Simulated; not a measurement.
# Si4N: the cost of one run

Computed with an electronic-structure code (DFT PBE+D3(BJ), scalar-relativistic, plane waves, PAW, unless a step's input says otherwise).

4 further runs of the same task are left out: 4 set aside as unsound or not needed. Runs told in other sessions of the task aren't counted.

## Step 1: The system as given

It takes space group Cm (No. 8, monoclinic). Conventional cell: a = 13.328 Å, b = 7.695 Å, c = 18.471 Å, α = 90.00°, β = 90.00°, γ = 90.00°. Around Si (site symmetry m) lie 3 Si at 2.27 Å. Si (site symmetry 1) has 3 Si at 2.27 Å in its first shell of neighbours. Si (site symmetry m) has 1 N at 1.52 Å in its first shell of neighbours. Si (site symmetry m) has 1 N at 1.97 Å in its first shell of neighbours. Around N (site symmetry m) lie 1 N at 1.27 Å and 1 Si at 1.52 Å. N (site symmetry m) has 1 N at 1.27 Å in its first shell of neighbours.

Structure file:

```cif
data_structure
_symmetry_space_group_name_H-M 'P 1'
_symmetry_Int_Tables_number 1
_cell_length_a 7.6951
_cell_length_b 7.6951
_cell_length_c 18.4708
_cell_angle_alpha 90.000
_cell_angle_beta 90.000
_cell_angle_gamma 120.000
_cell_volume 947.19
loop_
_atom_site_label
_atom_site_type_symbol
_atom_site_fract_x
_atom_site_fract_y
_atom_site_fract_z
_atom_site_occupancy
Si1 Si 0.16667 0.33333 0.24205 1
Si2 Si 0.16667 0.83333 0.24205 1
Si3 Si 0.66667 0.33333 0.24205 1
Si4 Si 0.66667 0.83333 0.24205 1
Si5 Si 0.33333 0.16667 0.21656 1
Si6 Si 0.33333 0.66667 0.21656 1
Si7 Si 0.83333 0.16667 0.21656 1
Si8 Si 0.83333 0.66667 0.21656 1
N1 N 0.70239 0.79761 0.32001 1
N2 N 0.79761 0.70239 0.32001 1
```

This is the geometry of the first run shown, built on a cell relaxed beforehand with the same method.

## Step 2: What is varied

Atoms count from 1 in the order of the input.

N2 lies flat over one site of a rigid substrate while its bond length and height are varied.

The axes are (1) distance N9-N10: 8 values from 1.000 to 3.000 Å; (2) height of the N2 axis above the plane of Si1: 8 values from 0.80 to 3.60 Å.

Nothing else is relaxed. Points are written as (first, second).

## Step 3: Grid point (1.269 Å, 1.44 Å)

The cell repeats along c, and a dipole correction in the vacuum removes the field between the copies.

The input, input.yaml:

```yaml
crystal:
  lattice:
    - [7.6950509495, 0.0, 0.0]
    - [-3.8475254748, 6.6641096057, 0.0]
    - [0.0, 0.0, 18.4707979143]
  atoms:
    - { symbol: Si, position: [0.1666666667, 0.3333333333, 0.2420468209] }
    - { symbol: Si, position: [0.1666666667, 0.8333333333, 0.2420468209] }
    - { symbol: Si, position: [0.6666666667, 0.3333333333, 0.2420468209] }
    - { symbol: Si, position: [0.6666666667, 0.8333333333, 0.2420468209] }
    - { symbol: Si, position: [0.3333333333, 0.1666666667, 0.2165580512] }
    - { symbol: Si, position: [0.3333333333, 0.6666666667, 0.2165580512] }
    - { symbol: Si, position: [0.8333333333, 0.1666666667, 0.2165580512] }
    - { symbol: Si, position: [0.8333333333, 0.6666666667, 0.2165580512] }
    - { symbol: "N", position: [0.7023942404, 0.7976057596, 0.3200077193] }
    - { symbol: "N", position: [0.7976057596, 0.7023942404, 0.3200077193] }
basis:
  ecutwfc: 420
kpoints:
  mp_grid: { grid: [6, 6, 1] }
hamiltonian:
  xc: pbe
  pseudopotentials: { kind: paw, paw: { folder: soft_1 } }
  dispersion: d3bj
scf:
  occupations: { method: gaussian, width: 0.1 }
output:
  forces: true
  eigenvalues: true
  write_density: true
  write_potential: true
  elf: true
  volumetric_format: npy
efield:
  axis: 3
  dipole_correction: true
  ramp_width: 0.04
```

On the command line:

```sh
$ dft run input.yaml --threads 1 --pin off --max-ram 3072MiB --backend cpu --events-out ev --progress --plain --runs-dir out
```

Q: Estimate wall time and peak memory on 1 thread of Arm Neoverse V1, shared host.

About 71 s, with a peak of 0.86 GiB.
